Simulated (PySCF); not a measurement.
# C2H6BCl3Te: the cost of one run

Programs: PySCF 2.14.0, with routines of our own; each step states its level. All values are computed. Atoms count from 0.

## (1) The system as given

13 atoms, charge 0, multiplicity 1; geometry from: GFN2-xTB.

## (2) Relaxing the molecule at PBE0-D3(BJ)/def2-SVP

What the job is given:

```
{"job": {"xc": "PBE0", "basis": "def2-SVP", "d3": "d3bj", "grid": 1, "maxiter": 30, "shake": 0.01, "kind": "geom"}, "charge": 0, "multiplicity": 1}
C      1.856530    -0.226120     0.251870
Te     0.228170    -0.024770    -1.179170
C     -0.593630     1.752710    -0.276040
B     -1.171010    -1.514480    -0.123190
Cl    -1.196930    -1.053720     1.609590
Cl    -2.796590    -1.229220    -0.944080
Cl    -0.444760    -3.135060    -0.441000
H      2.490870     0.680660     0.189110
H      2.404110    -1.084860     0.016970
H      1.399410    -0.307380     1.249240
H     -1.466390     2.042010    -0.818120
H     -0.839140     1.521610     0.765820
H      0.135180     2.561740    -0.311300
```

Command:

```
OMP_NUM_THREADS=1 python heavy_run.py task.json out
```

This one command runs all jobs of the session in turn.

Q: Estimate the wall time and peak memory of this first job on 1 thread of Intel Xeon Platinum 8488C, shared host.

About 2 min, with a peak of 0.67 GiB.
